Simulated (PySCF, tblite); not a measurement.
# CH₃GeNSi: diradical character

What do calculations give for the diradical character of CH₃GeNSi (`N#[C][Ge][SiH3]`)?

Programs: tblite 0.8.0 and PySCF 2.14.0, with routines of our own; each step states its level. All values are computed. Atoms count from 0.

## Step 1: The starting structure

7 atoms, charge 0, high-spin multiplicity 3; geometry from: distance geometry.

## Step 2: Geometry optimisation with GFN2-xTB, multiplicity 3

The job: settings as JSON, then the geometry in Å.

```
{"job": {"kind": "relax", "method": "GFN2-xTB"}, "charge": 0, "multiplicity": 3}
Ge     0.741400    -0.906300    -0.719100
Si    -1.248200    -0.085100     0.164100
C      2.228000     0.083100    -0.026300
N      3.129400     0.692300     0.408800
H     -1.967800     0.618100    -0.891600
H     -1.996700    -1.218400     0.669500
H     -0.886000     0.816300     1.294000
```

Run with:

```bash
> OMP_NUM_THREADS=1 python exch_run.py task.json out
```

The driver reads the jobs from task.json and runs them one after another.

Output:

```text
step      E/eV     max force
  0    -275.50459    1.420
  1    -275.54093    0.569
  2    -275.54658    1.083
  3    -275.55274    0.402
  4    -275.55552    0.209
  5    -275.55797    0.153
  6    -275.56072    0.169
  7    -275.56167    0.100
  8    -275.56231    0.067
  9    -275.56284    0.090
 10    -275.56330    0.103
 11    -275.56355    0.062
 12    -275.56373    0.045
 13    -275.56392    0.056
 14    -275.56415    0.072
 15    -275.56445    0.090
 16    -275.56485    0.101
 17    -275.56524    0.076
 18    -275.56550    0.062
 19    -275.56567    0.070
 20    -275.56587    0.060
 21    -275.56618    0.087
 22    -275.56668    0.133
 23    -275.56724    0.134
 24    -275.56760    0.068
 25    -275.56771    0.028
 26    -275.56775    0.026
 27    -275.56784    0.052
 28    -275.56803    0.090
 29    -275.56838    0.119
 30    -275.56880    0.109
 31    -275.56910    0.070
 32    -275.56923    0.017
```

Along the way:

```
step  energy from step 0 (eV)  largest force (eV/Å)
   0                   0.0000                1.4198
   1                  -0.0363                0.5685
   2                  -0.0420                1.0831
   3                  -0.0481                0.4016
   4                  -0.0509                0.2095
   5                  -0.0534                0.1527
   6                  -0.0561                0.1685
   7                  -0.0571                0.1004
   8                  -0.0577                0.0666
   9                  -0.0582                0.0895
  10                  -0.0587                0.1027
  11                  -0.0590                0.0625
  12                  -0.0591                0.0446
  13                  -0.0593                0.0558
  14                  -0.0596                0.0721
  15                  -0.0599                0.0895
  16                  -0.0603                0.1013
  17                  -0.0607                0.0764
  18                  -0.0609                0.0621
  19                  -0.0611                0.0698
  20                  -0.0613                0.0600
  21                  -0.0616                0.0869
  22                  -0.0621                0.1332
  23                  -0.0627                0.1339
  24                  -0.0630                0.0675
  25                  -0.0631                0.0280
  26                  -0.0632                0.0265
  27                  -0.0632                0.0520
  28                  -0.0634                0.0904
  29                  -0.0638                0.1186
  30                  -0.0642                0.1092
  31                  -0.0645                0.0695
  32                  -0.0646                0.0166
```

Close pairs (by a distance rule), those that changed most:

```
   bond  before (Å)  after (Å)  change (Å)
Ge0–Si1       2.327      2.393      +0.067
 Si1–H6       1.490      1.460      -0.030
 Si1–H5       1.449      1.467      +0.018
  C2–N3       1.172      1.158      -0.013
 Si1–H4       1.458      1.471      +0.013
 Ge0–C2       1.915      1.907      -0.008
```

The final coordinates are the input of the step that follows.

## Step 3: Geometry optimisation at PBE0-D3(BJ)/def2-SVP, multiplicity 3

The job: settings as JSON, then the geometry in Å.

```
{"job": {"kind": "geom", "xc": "PBE0", "basis": "def2-SVP", "d3": "d3bj", "grid": 1, "mult": 3}, "charge": 0, "multiplicity": 3}
Ge     0.807223    -1.048862    -0.728554
Si    -1.196282    -0.088485     0.161660
C      2.173116     0.086871    -0.034086
N      2.988892     0.781136     0.406530
H     -1.947509     0.681831    -0.841511
H     -2.041986    -1.191255     0.630624
H     -0.776688     0.788572     1.250582
```

Output:

```text
step   0  E = -2460.15310029  max force = 0.014059
step   1  E = -2460.15540880  max force = 0.004586
step   2  E = -2460.15593770  max force = 0.002108
step   3  E = -2460.15617017  max force = 0.001451
step   4  E = -2460.15624654  max force = 0.001048
step   5  E = -2460.15628890  max force = 0.000864
step   6  E = -2460.15630822  max force = 0.000468
step   7  E = -2460.15633280  max force = 0.000651
step   8  E = -2460.15636277  max force = 0.000881
step   9  E = -2460.15639494  max force = 0.001084
step  10  E = -2460.15643488  max force = 0.000877
step  11  E = -2460.15647403  max force = 0.000554
step  12  E = -2460.15652713  max force = 0.000502
step  13  E = -2460.15648528  max force = 0.001396
step  14  E = -2460.15660402  max force = 0.000566
step  15  E = -2460.15661191  max force = 0.000408
optimisation converged
```

Run time: 2.2 min. Hardware: 1 thread of Arm Neoverse N1, shared host.

Along the way: (the energy doesn't fall at every step)

```
step  energy from step 0 (eV)  largest force component (eV/Å)
   0                   0.0000                          0.7229
   1                  -0.0628                          0.2358
   2                  -0.0772                          0.1084
   3                  -0.0835                          0.0746
   4                  -0.0856                          0.0539
   5                  -0.0868                          0.0444
   6                  -0.0873                          0.0241
   7                  -0.0880                          0.0335
   8                  -0.0888                          0.0453
   9                  -0.0897                          0.0557
  10                  -0.0907                          0.0451
  11                  -0.0918                          0.0285
  12                  -0.0932                          0.0258
  13                  -0.0921                          0.0718
  14                  -0.0953                          0.0291
  15                  -0.0956                          0.0210
```

Close pairs (by a distance rule), those that changed most:

```
   bond  before (Å)  after (Å)  change (Å)
 Si1–H6       1.460      1.492      +0.032
 Si1–H5       1.467      1.489      +0.022
 Si1–H4       1.471      1.492      +0.021
  C2–N3       1.158      1.166      +0.008
 Ge0–C2       1.907      1.902      -0.006
Ge0–Si1       2.393      2.389      -0.005
```

The end geometry stands in the next job.

```
                       at the end point  value
point group (found at 0.08 Å tolerance)     C1
                      dipole moment (D)    n/a
                                   ⟨S²⟩  2.010
```

## Step 4: Geometry optimisation at PBE0-D3(BJ)/def2-SVP, multiplicity 1 (broken symmetry allowed)

The job: settings as JSON, then the geometry in Å.

```
{"job": {"kind": "geom", "xc": "PBE0", "basis": "def2-SVP", "d3": "d3bj", "grid": 1, "mult": 1, "from_first": true, "bs": true}, "charge": 0, "multiplicity": 1}
Ge     0.879333    -1.013096    -0.199836
Si    -1.286293    -0.152699     0.324815
C      2.313441     0.234153    -0.262386
N      3.226841     0.958382    -0.301728
H     -1.729598     0.783282    -0.749227
H     -2.176390    -1.344559     0.391365
H     -1.220568     0.544344     1.642241
```

Output:

```text
step   0  E = -2460.17086649  max force = 0.036189
step   1  E = -2460.18028432  max force = 0.022461
step   2  E = -2460.18522750  max force = 0.005859
step   3  E = -2460.18622908  max force = 0.002588
step   4  E = -2460.18647107  max force = 0.002494
step   5  E = -2460.18659108  max force = 0.000884
step   6  E = -2460.18660020  max force = 0.000403
optimisation converged
```

It took 67 s on 1 thread of Arm Neoverse N1, shared host.

Relaxation path:

```
step  energy from step 0 (eV)  largest force component (eV/Å)
   0                   0.0000                          1.8609
   1                  -0.2563                          1.1550
   2                  -0.3908                          0.3013
   3                  -0.4180                          0.1331
   4                  -0.4246                          0.1282
   5                  -0.4279                          0.0455
   6                  -0.4281                          0.0207
```

Close pairs (by a distance rule), those that changed most:

```
   bond  before (Å)  after (Å)  change (Å)
Ge0–Si1       2.389      2.469      +0.080
 Ge0–C2       1.902      1.965      +0.063
 Si1–H5       1.489      1.495      +0.006
 Si1–H4       1.492      1.497      +0.005
 Si1–H6       1.492      1.497      +0.005
  C2–N3       1.166      1.166      -0.001
```

The end geometry:

```xyz
7
CH3GeNSi
Ge    0.9695   -1.4590   -0.2271
Si   -1.0856   -0.1916    0.2866
C     1.9676    0.2327   -0.1906
N     2.6498    1.1778   -0.1925
H    -1.3197    0.8011   -0.8097
H    -2.2784   -1.0867    0.3971
H    -0.8963    0.5355    1.5814
```

```
                       at the end point  value
point group (found at 0.08 Å tolerance)     Cs
                      dipole moment (D)    n/a
                                   ⟨S²⟩  0.000
```

## Step 5: Diradical character: CASSCF and SC-NEVPT2/def2-SVP (2,2), geometry of multiplicity 3

The job: settings as JSON, then the geometry in Å.

```
{"job": {"kind": "cas", "basis": "def2-SVP", "active": "magnetic"}, "charge": 0, "high_spin_multiplicity": 3}
Ge     0.879333    -1.013096    -0.199836
Si    -1.286293    -0.152699     0.324815
C      2.313441     0.234153    -0.262386
N      3.226841     0.958382    -0.301728
H     -1.729598     0.783282    -0.749227
H     -2.176390    -1.344559     0.391365
H     -1.220568     0.544344     1.642241
```

Method: CASSCF and SC-NEVPT2/def2-SVP spin states, gas phase.

Output:

```text
start orbitals: natural orbitals of the high-spin HF determinant (converged)
active space: 2 electrons in 2 orbitals, 30 closed; orbitals optimised for multiplicities 3 1
macro   0  E = -2457.8742211650  dE =  0.000e+00  |g| = 1.360e-01
macro   1  E = -2457.8785640908  dE = -4.343e-03  |g| = 4.771e-02
macro   2  E = -2457.8793293336  dE = -7.652e-04  |g| = 3.600e-02
macro   3  E = -2457.8794562427  dE = -1.269e-04  |g| = 1.939e-02
macro   4  E = -2457.8795032422  dE = -4.700e-05  |g| = 8.063e-03
macro   5  E = -2457.8795144984  dE = -1.126e-05  |g| = 4.730e-03
macro   6  E = -2457.8795165629  dE = -2.065e-06  |g| = 1.547e-03
macro   7  E = -2457.8795168972  dE = -3.343e-07  |g| = 3.392e-04
macro   8  E = -2457.8795169157  dE = -1.850e-08  |g| = 1.223e-04
CASSCF converged, mean energy = -2457.8795169157
2S+1 = 3  root 0  E(CAS) = -2457.87525823  E(NEVPT2) = -2458.44677649  occupations 1.000 1.000
2S+1 = 1  root 0  E(CAS) = -2457.88377561  E(NEVPT2) = -2458.46096155  occupations 1.890 0.110
2S+1 = 1  root 1  E(CAS) = -2457.79808757  E(NEVPT2) = -2458.40810219  occupations 1.003 0.997
2S+1 = 1  root 2  E(CAS) = -2457.71423524  E(NEVPT2) = -2458.32291006  occupations 1.890 0.110
D(spin-spin) = 0.1431 cm-1, E/D = 0.305
D(spin-orbit) = -28.8053 cm-1, D(total) = -28.6628 cm-1, E/D = 0.002
```

Run time: 7 s. Hardware: 1 thread of Arm Neoverse N1, shared host.

From this job:

```
                   quantity          value
low less high spin (NEVPT2)  -8.9 kcal/mol
         diradical index y0           0.11
               zero-field D   -28.663 cm⁻¹
```

Mulliken spin populations of the high-spin state:

```
atom  value (e)
 Ge0       1.80
 Si1       0.11
  C2       0.00
  N3       0.06
  H4       0.01
  H5       0.00
  H6       0.01
```

## Step 6: Diradical character: CASSCF and SC-NEVPT2/def2-SVP (6,6), geometry of multiplicity 3

The job, as its differences from that of step 5:

```diff
@@ -1,2 +1,2 @@
-{"job": {"kind": "cas", "basis": "def2-SVP", "active": "magnetic"}, "charge": 0, "high_spin_multiplicity": 3}
+{"job": {"kind": "cas", "basis": "def2-SVP", "active": "natural", "max": 8}, "charge": 0, "high_spin_multiplicity": 3}
 Ge     0.879333    -1.013096    -0.199836
```

Level: CASSCF and SC-NEVPT2/def2-SVP spin states, gas phase.

Output:

```text
start orbitals: natural orbitals of the high-spin HF determinant (converged)
active space: 6 electrons in 6 orbitals, 28 closed; orbitals optimised for multiplicities 3 1
macro   0  E = -2457.9537992482  dE =  0.000e+00  |g| = 1.609e-01
macro   1  E = -2457.9613806877  dE = -7.581e-03  |g| = 4.904e-02
macro   2  E = -2457.9622656680  dE = -8.850e-04  |g| = 1.900e-02
macro   3  E = -2457.9623359521  dE = -7.028e-05  |g| = 9.379e-03
macro   4  E = -2457.9623653720  dE = -2.942e-05  |g| = 4.877e-03
macro   5  E = -2457.9623722998  dE = -6.928e-06  |g| = 3.008e-03
macro   6  E = -2457.9623745839  dE = -2.284e-06  |g| = 8.590e-04
macro   7  E = -2457.9623750461  dE = -4.622e-07  |g| = 5.260e-04
macro   8  E = -2457.9623753419  dE = -2.958e-07  |g| = 5.032e-04
macro   9  E = -2457.9623754494  dE = -1.074e-07  |g| = 3.010e-04
macro  10  E = -2457.9623754747  dE = -2.527e-08  |g| = 9.452e-05
CASSCF converged, mean energy = -2457.9623754747
2S+1 = 3  root 0  E(CAS) = -2457.95814010  E(NEVPT2) = -2458.43718893  occupations 1.934 1.933 1.001 1.001 0.066 0.065
2S+1 = 3  root 1  E(CAS) = -2457.73836327  E(NEVPT2) = -2458.27089580  occupations 1.940 1.863 1.056 0.941 0.141 0.059
2S+1 = 1  root 0  E(CAS) = -2457.96661085  E(NEVPT2) = -2458.45122283  occupations 1.938 1.930 1.887 0.119 0.067 0.059
2S+1 = 1  root 1  E(CAS) = -2457.88226804  E(NEVPT2) = -2458.39772101  occupations 1.934 1.934 1.004 0.999 0.065 0.064
2S+1 = 1  root 2  E(CAS) = -2457.80006586  E(NEVPT2) = -2458.31566271  occupations 1.951 1.924 1.870 0.133 0.070 0.051
D(spin-spin) = 0.1502 cm-1, E/D = 0.294
D(spin-orbit) = -29.1626 cm-1, D(total) = -29.0142 cm-1, E/D = 0.002
```

Run time: 5.2 s. Hardware: 1 thread of Arm Neoverse N1, shared host.

Key values:

```
                   quantity          value
low less high spin (NEVPT2)  -8.8 kcal/mol
         diradical index y0           0.12
               zero-field D   -29.014 cm⁻¹
```

## Step 7: Diradical character: CASSCF and SC-NEVPT2/def2-SVP (4,4), geometry of multiplicity 3

The job, as its differences from that of step 6:

```diff
@@ -1,2 +1,2 @@
-{"job": {"kind": "cas", "basis": "def2-SVP", "active": "natural", "max": 8}, "charge": 0, "high_spin_multiplicity": 3}
+{"job": {"kind": "cas", "basis": "def2-SVP", "active": "natural", "max": 4, "thr": 0.006, "orbitals": "average"}, "charge": 0, "high_spin_multiplicity": 3}
 Ge     0.879333    -1.013096    -0.199836
```

With the program's defaults for keys left out, this is: CASSCF and SC-NEVPT2/def2-SVP spin states, gas phase.

Output:

```text
start orbitals: natural orbitals of the high-spin HF determinant (converged)
active space: 4 electrons in 4 orbitals, 29 closed; orbitals optimised for multiplicities 3 1
macro   0  E = -2457.9036921970  dE =  0.000e+00  |g| = 1.386e-01
macro   1  E = -2457.9078486707  dE = -4.156e-03  |g| = 4.208e-02
macro   2  E = -2457.9084115838  dE = -5.629e-04  |g| = 1.952e-02
macro   3  E = -2457.9084849906  dE = -7.341e-05  |g| = 1.079e-02
macro   4  E = -2457.9085115497  dE = -2.656e-05  |g| = 4.231e-03
macro   5  E = -2457.9085165642  dE = -5.014e-06  |g| = 1.929e-03
macro   6  E = -2457.9085173928  dE = -8.286e-07  |g| = 5.096e-04
macro   7  E = -2457.9085174572  dE = -6.442e-08  |g| = 1.547e-04
CASSCF converged, mean energy = -2457.9085174572
2S+1 = 3  root 0  E(CAS) = -2457.90393193  E(NEVPT2) = -2458.44492351  occupations 1.934 1.001 1.000 0.065
2S+1 = 3  root 1  E(CAS) = -2457.69410583  E(NEVPT2) = -2458.25984513  occupations 1.951 1.009 1.000 0.039
2S+1 = 1  root 0  E(CAS) = -2457.91310299  E(NEVPT2) = -2458.45873730  occupations 1.929 1.894 0.118 0.060
2S+1 = 1  root 1  E(CAS) = -2457.82844112  E(NEVPT2) = -2458.40526960  occupations 1.932 1.006 0.996 0.067
2S+1 = 1  root 2  E(CAS) = -2457.74229814  E(NEVPT2) = -2458.32150141  occupations 1.951 1.879 0.108 0.062
D(spin-spin) = 0.1453 cm-1, E/D = 0.301
D(spin-orbit) = -30.2268 cm-1, D(total) = -30.0828 cm-1, E/D = 0.001
```

Run time: 4 s. Hardware: 1 thread of Arm Neoverse N1, shared host.

From this job:

```
                   quantity          value
low less high spin (NEVPT2)  -8.7 kcal/mol
         diradical index y0           0.12
               zero-field D   -30.083 cm⁻¹
```

## Step 8: Diradical character: HF/def2-SVP, geometry of multiplicity 3

The job: settings as JSON, then the geometry in Å.

```
{"job": {"kind": "bs", "xc": "HF", "basis": "def2-SVP", "rks": true, "grid": 1}, "charge": 0, "high_spin_multiplicity": 3}
Ge     0.879333    -1.013096    -0.199836
Si    -1.286293    -0.152699     0.324815
C      2.313441     0.234153    -0.262386
N      3.226841     0.958382    -0.301728
H     -1.729598     0.783282    -0.749227
H     -2.176390    -1.344559     0.391365
H     -1.220568     0.544344     1.642241
```

With the program's defaults for keys left out, this is: HF/def2-SVP high-spin, broken-symmetry and restricted single points, gas phase.

Output:

```text
high-spin state, multiplicity 3
final grid: 63280 points
cycle   1  E = -2457.7606323418  dE = -5.273e-01  |g| = 3.586e-01  |ddm| = 2.023e+00
cycle   2  E = -2457.8312679697  dE = -7.064e-02  |g| = 3.088e-01  |ddm| = 6.235e-01
cycle   3  E = -2457.8754262466  dE = -4.416e-02  |g| = 6.015e-02  |ddm| = 2.580e-01
cycle   4  E = -2457.8813832455  dE = -5.957e-03  |g| = 2.561e-02  |ddm| = 1.453e-01
cycle   5  E = -2457.8825365062  dE = -1.153e-03  |g| = 1.426e-02  |ddm| = 5.718e-02
cycle   6  E = -2457.8830340927  dE = -4.976e-04  |g| = 1.042e-02  |ddm| = 3.353e-02
cycle   7  E = -2457.8834539004  dE = -4.198e-04  |g| = 8.560e-03  |ddm| = 3.191e-02
cycle   8  E = -2457.8838635196  dE = -4.096e-04  |g| = 7.421e-03  |ddm| = 3.358e-02
cycle   9  E = -2457.8843655902  dE = -5.021e-04  |g| = 6.042e-03  |ddm| = 4.689e-02
cycle  10  E = -2457.8848001142  dE = -4.345e-04  |g| = 4.067e-03  |ddm| = 5.378e-02
cycle  11  E = -2457.8850138172  dE = -2.137e-04  |g| = 1.451e-03  |ddm| = 5.392e-02
cycle  12  E = -2457.8850239106  dE = -1.009e-05  |g| = 8.693e-04  |ddm| = 7.471e-03
cycle  13  E = -2457.8850277970  dE = -3.886e-06  |g| = 5.519e-04  |ddm| = 5.274e-03
cycle  14  E = -2457.8850289061  dE = -1.109e-06  |g| = 3.750e-04  |ddm| = 2.010e-03
cycle  15  E = -2457.8850295071  dE = -6.010e-07  |g| = 2.067e-04  |ddm| = 1.439e-03
cycle  16  E = -2457.8850297422  dE = -2.352e-07  |g| = 1.005e-04  |ddm| = 1.285e-03
cycle  17  E = -2457.8850297762  dE = -3.394e-08  |g| = 4.671e-05  |ddm| = 4.595e-04
cycle  18  E = -2457.8850297831  dE = -6.957e-09  |g| = 2.086e-05  |ddm| = 2.258e-04
converged SCF energy = -2457.8850297831

broken-symmetry state, M_S = 0, start: spins of the second site flipped
final grid: 31544 points
cycle   1  E = -2457.8737954006  dE = -2.045e-02  |g| = 4.478e-02  |ddm| = 2.390e-01
cycle   2  E = -2457.8799960356  dE = -6.201e-03  |g| = 2.574e-02  |ddm| = 1.274e-01
cycle   3  E = -2457.8836790919  dE = -3.683e-03  |g| = 1.293e-02  |ddm| = 1.372e-01
cycle   4  E = -2457.8844974079  dE = -8.183e-04  |g| = 9.677e-03  |ddm| = 5.412e-02
cycle   5  E = -2457.8849861030  dE = -4.887e-04  |g| = 4.641e-03  |ddm| = 5.385e-02
cycle   6  E = -2457.8851226564  dE = -1.366e-04  |g| = 2.213e-03  |ddm| = 3.302e-02
cycle   7  E = -2457.8851474412  dE = -2.478e-05  |g| = 9.527e-04  |ddm| = 1.572e-02
cycle   8  E = -2457.8851502657  dE = -2.824e-06  |g| = 5.947e-04  |ddm| = 4.009e-03
cycle   9  E = -2457.8851515950  dE = -1.329e-06  |g| = 4.238e-04  |ddm| = 1.856e-03
cycle  10  E = -2457.8851525848  dE = -9.898e-07  |g| = 2.893e-04  |ddm| = 1.843e-03
cycle  11  E = -2457.8851532442  dE = -6.593e-07  |g| = 1.706e-04  |ddm| = 1.866e-03
cycle  12  E = -2457.8851534932  dE = -2.490e-07  |g| = 8.938e-05  |ddm| = 1.432e-03
cycle  13  E = -2457.8851535445  dE = -5.137e-08  |g| = 5.556e-05  |ddm| = 6.326e-04
cycle  14  E = -2457.8851535558  dE = -1.125e-08  |g| = 4.932e-05  |ddm| = 1.526e-04
cycle  15  E = -2457.8851535631  dE = -7.264e-09  |g| = 4.567e-05  |ddm| = 9.847e-05
converged SCF energy = -2457.8851535631

<S^2> high spin = 2.1640, broken symmetry = 0.6563
E(HS) - E(BS) = 27.17 cm-1
J_noodleman = -27.17 cm-1
J_unprojected = -13.58 cm-1
J_yamaguchi = -18.02 cm-1

restricted closed-shell singlet
final grid: 31544 points
cycle   1  E = -2457.8754841574  dE = -8.604e-03  |g| = 4.094e-02  |ddm| = 2.880e-01
cycle   2  E = -2457.8760541010  dE = -5.699e-04  |g| = 2.567e-02  |ddm| = 7.639e-02
cycle   3  E = -2457.8762192486  dE = -1.651e-04  |g| = 9.274e-03  |ddm| = 2.329e-02
cycle   4  E = -2457.8762849438  dE = -6.570e-05  |g| = 4.854e-03  |ddm| = 1.808e-02
cycle   5  E = -2457.8763060117  dE = -2.107e-05  |g| = 2.357e-03  |ddm| = 9.355e-03
cycle   6  E = -2457.8763154051  dE = -9.393e-06  |g| = 1.052e-03  |ddm| = 7.202e-03
cycle   7  E = -2457.8763175042  dE = -2.099e-06  |g| = 3.565e-04  |ddm| = 3.881e-03
cycle   8  E = -2457.8763177424  dE = -2.382e-07  |g| = 8.742e-05  |ddm| = 1.555e-03
cycle   9  E = -2457.8763177520  dE = -9.581e-09  |g| = 2.100e-05  |ddm| = 3.778e-04
converged SCF energy = -2457.8763177520
```

Wall time 4 s (1 thread of Arm Neoverse N1, shared host).

The high-spin determinant is itself spin-contaminated (⟨S²⟩ 2.16 against 2.00), which the projection doesn't allow for.

Key values:

```
                                                                           quantity          value
                                                                      J (Yamaguchi)       -18 cm⁻¹
                                                      low less high spin, projected  -0.1 kcal/mol
closed shell less high spin (no spin gap: the broken-symmetry state lies far lower)   5.5 kcal/mol
```

(Part 1 of 4 ends here.)
